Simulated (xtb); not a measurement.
# GFN2-xTB run of C4H7AlB+ (SMILES B[CH]([AlH2])c1c[cH+]1)

What is the vertical ionisation energy of C4H7AlB+ at GFN2-xTB? 

Program for the calculation: xtb 6.7.1.

6 further runs of the same task are left out: 6 set aside as unsound or not needed.

## 1. The system as given

The species is C4H7AlB+ (13 atoms), meant as a singlet with charge +1. As SMILES, `B[CH]([AlH2])c1c[cH+]1`. Geometry: a GFN2-xTB relaxation, a rough one for these elements and not checked as a minimum. This is one conformer, not always the lowest.

Bond lengths: B1–C2 1.547 Å, C2–Al3 2.182 Å, C2–C4 1.375 Å, C4–C5 1.414 Å, C4–C6 1.415 Å, C5–C6 1.347 Å, B1–H7 1.193 Å, B1–H8 1.166 Å, C2–H9 1.107 Å, Al3–H10 1.531 Å, Al3–H11 1.528 Å, C5–H12 1.065 Å, C6–H13 1.066 Å. Some angles: B1–C2–Al3 75.2°, B1–C2–C4 122.2°, Al3–C2–C4 131.9°, C2–C4–C5 150.9°, C2–C4–C6 152.1°, C5–C4–C6 56.9°, C4–C5–C6 61.6°, C4–C6–C5 61.5°, B1–C2–H9 118.2°, Al3–C2–H9 87.4°.

## 2. Energy and gradient at GFN2-xTB

Contents of coord:

```
$coord
     -1.023929203367     -2.777632841542     -0.910054307097  b
     -0.386260019874     -0.527592636734      0.844140659870  c
      3.122621242854     -2.677779713117      0.573475187040  al
     -0.972679830867      1.926178941570      0.218792490709  c
     -1.519679954902      3.804869065628     -1.600295671378  c
     -1.604717630510      4.443993338237      0.863000126594  c
     -0.781647416929     -4.840325598355     -0.034922138783  h
     -1.669176188621     -2.518343519983     -3.001735462662  h
     -0.323332139923     -0.869311811850      2.907343642737  h
      4.777416615666     -2.656917136701     -1.800077517274  h
      4.025041056408     -3.483464446351      3.194449732851  h
     -1.710447807183      4.336467921746     -3.532389455718  h
     -1.933189825492      5.839858437454      2.278253815849  h
$end
```

On the command line:

```console
$ xtb coord --chrg 1 --uhf 0 --grad --gfn 2 | tee out.txt
```

The program printed:

```text
* xtb version 6.7.1
[...]
          :  # basis functions                  37          :
[...]
          :  # electrons                        28          :
[...]
          :  Hamiltonian                  GFN2-xTB          :
[...]
          :  net charge                          1          :
          :  unpaired electrons                  0          :
[...]
   *** convergence criteria satisfied after 16 iterations ***
[...]
         ::                     SUMMARY                     ::
         :::::::::::::::::::::::::::::::::::::::::::::::::::::
         :: total energy             -13.880466747013 Eh    ::
         :: gradient norm              0.000619075194 Eh/a0 ::
         :: HOMO-LUMO gap              2.633691009708 eV    ::
         ::.................................................::
         :: SCC energy               -14.129100092660 Eh    ::
         :: -> isotropic ES            0.130259602884 Eh    ::
         :: -> anisotropic ES         -0.012163609310 Eh    ::
         :: -> anisotropic XC          0.005599132699 Eh    ::
         :: -> dispersion             -0.006826060862 Eh    ::
         :: repulsion energy           0.248633345646 Eh    ::
         :: add. restraining           0.000000000000 Eh    ::
         :: total charge               1.000000000000 e     ::
         :::::::::::::::::::::::::::::::::::::::::::::::::::::
[...]
        14        2.0000           -0.5707688             -15.5314 (HOMO)
        15                         -0.4739824             -12.8977 (LUMO)
[...]
     #   Z          covCN         q      C6AA      α(0)
     1   5 b        3.511     0.221    18.067     7.054
     2   6 c        3.582    -0.141    24.028     7.115
     3  13 al       3.294     0.465    91.266    19.467
     4   6 c        2.943     0.100    25.791     8.329
     5   6 c        2.888     0.035    27.224     8.554
     6   6 c        2.887     0.035    27.227     8.555
     7   1 h        0.936     0.002     3.023     2.719
     8   1 h        0.940     0.008     2.923     2.673
     9   1 h        0.927     0.137     1.482     1.904
    10   1 h        0.884    -0.082     4.986     3.495
    11   1 h        0.885    -0.081     4.971     3.490
    12   1 h        0.927     0.152     1.375     1.834
    13   1 h        0.927     0.151     1.385     1.841
[...]
     #   Z sym  total        # sym  WBO       # sym  WBO       # sym  WBO
 ---------------------------------------------------------------------------
     1   5 b    3.300 --     2 c    1.063     8 h    0.953     7 h    0.834
                             3 al   0.297
     2   6 c    3.961 --     4 c    1.388     1 b    1.063     9 h    0.843
                             3 al   0.512
     3  13 al   2.981 --    11 h    0.898    10 h    0.894     2 c    0.512
                             1 b    0.297     7 h    0.143
     4   6 c    3.898 --     2 c    1.388     5 c    1.169     6 c    1.165
     5   6 c    3.873 --     6 c    1.621     4 c    1.169    12 h    0.947
     6   6 c    3.878 --     5 c    1.621     4 c    1.165    13 h    0.947
     7   1 h    1.000 --     1 b    0.834     3 al   0.143
     8   1 h    1.000 --     1 b    0.953
     9   1 h    0.981 --     2 c    0.843
    10   1 h    0.993 --     3 al   0.894
[...]
molecular dipole:
                 x           y           z       tot (Debye)
 q only:       -0.255       0.589       0.010
   full:       -0.331       0.788       0.130       2.197
molecular quadrupole (traceless):
[...]
          | TOTAL ENERGY              -13.880466747013 Eh   |
          | GRADIENT NORM               0.000619075194 Eh/α |
          | HOMO-LUMO GAP               2.633691009708 eV   |
           -------------------------------------------------
[...]
```

Standard error:

```text
normal termination of xtb
```

Run time: 0.046 s. Hardware: 1 thread of Intel Xeon Platinum 8488C (Sapphire Rapids), shared host.

## 3. Doublet [C4H7AlB]2+ at the same level

Contents of input.xyz:

```xyz
13

B     -0.541840    -1.469860    -0.481580
C     -0.204400    -0.279190     0.446700
Al     1.652420    -1.417020     0.303470
C     -0.514720     1.019290     0.115780
C     -0.804180     2.013450    -0.846840
C     -0.849180     2.351660     0.456680
H     -0.413630    -2.561390    -0.018480
H     -0.883290    -1.332650    -1.588450
H     -0.171100    -0.460020     1.538500
H      2.528100    -1.405980    -0.952560
H      2.129960    -1.843370     1.690430
H     -0.905130     2.294760    -1.869260
H     -1.023000     3.090320     1.205600
```

On the command line:

```console
$ xtb input.xyz --grad --gfn 2 --json --chrg 2 -u 1 > input.out
```

The program printed, cut to the lines that bear on the results:

```text
* xtb version 6.7.1
[...]
          :  # basis functions                  37          :
[...]
          :  # electrons                        27          :
[...]
          :  Hamiltonian                  GFN2-xTB          :
[...]
          :  net charge                          2          :
          :  unpaired electrons                  1          :
[...]
   *** convergence criteria satisfied after 25 iterations ***
[...]
         ::                     SUMMARY                     ::
         :::::::::::::::::::::::::::::::::::::::::::::::::::::
         :: total energy             -13.198894856014 Eh    ::
         :: gradient norm              0.045314162145 Eh/a0 ::
         :: HOMO-LUMO gap              3.255244301573 eV    ::
         ::.................................................::
         :: SCC energy               -13.447528201666 Eh    ::
         :: -> isotropic ES            0.386325008555 Eh    ::
         :: -> anisotropic ES         -0.033065401938 Eh    ::
         :: -> anisotropic XC          0.008460030046 Eh    ::
         :: -> dispersion             -0.005713987920 Eh    ::
         :: repulsion energy           0.248633345653 Eh    ::
         :: add. restraining           0.000000000000 Eh    ::
         :: total charge               2.000000000000 e     ::
         :::::::::::::::::::::::::::::::::::::::::::::::::::::
[...]
        14        1.2779           -0.7836052             -21.3230 (HOMO)
        15                         -0.6639772             -18.0677 (LUMO)
[...]
molecular dipole:
                 x           y           z       tot (Debye)
 q only:        1.206      -0.657       0.198
   full:        1.250      -0.542       0.377       3.593
molecular quadrupole (traceless):
[...]
          | TOTAL ENERGY              -13.198894856014 Eh   |
          | GRADIENT NORM               0.045314162145 Eh/α |
          | HOMO-LUMO GAP               3.255244301573 eV   |
           -------------------------------------------------
[...]
```

Standard error:

```text
normal termination of xtb
```

Wall time 0.047 s (1 thread of Intel Xeon Platinum 8488C (Sapphire Rapids), shared host).

## 4. Outcome

At GFN2-xTB:

| quantity | value |
| --- | --- |
| singlet C4H7AlB+: total energy | -13.88047 Eh |
| singlet C4H7AlB+: HOMO energy | -15.53 eV |
| singlet C4H7AlB+: LUMO energy | -12.90 eV |
| singlet C4H7AlB+: HOMO–LUMO gap | 2.63 eV |
| singlet C4H7AlB+: dispersion energy | -17.92 kJ/mol |
| singlet C4H7AlB+: largest force on an atom | 0.019 eV/Å |
| singlet C4H7AlB+: mean polarisability (D4 model) | 77.0 bohr³ |
| doublet [C4H7AlB]2+: total energy | -13.19889 Eh |
| doublet [C4H7AlB]2+: HOMO energy (partly filled) | -21.32 eV |
| doublet [C4H7AlB]2+: LUMO energy | -18.07 eV |
| doublet [C4H7AlB]2+: dispersion energy | -15.00 kJ/mol |
| doublet [C4H7AlB]2+: largest force on an atom | 1.665 eV/Å |
| doublet [C4H7AlB]2+: mean polarisability (D4 model) | 71.4 bohr³ |
| vertical ionisation energy (to the doublet dication) | 18.547 eV |

In words: The vertical ionisation energy comes to 18.55 eV (428 kcal/mol). No empirical shift is applied, and without it xTB methods put this difference several eV too high.
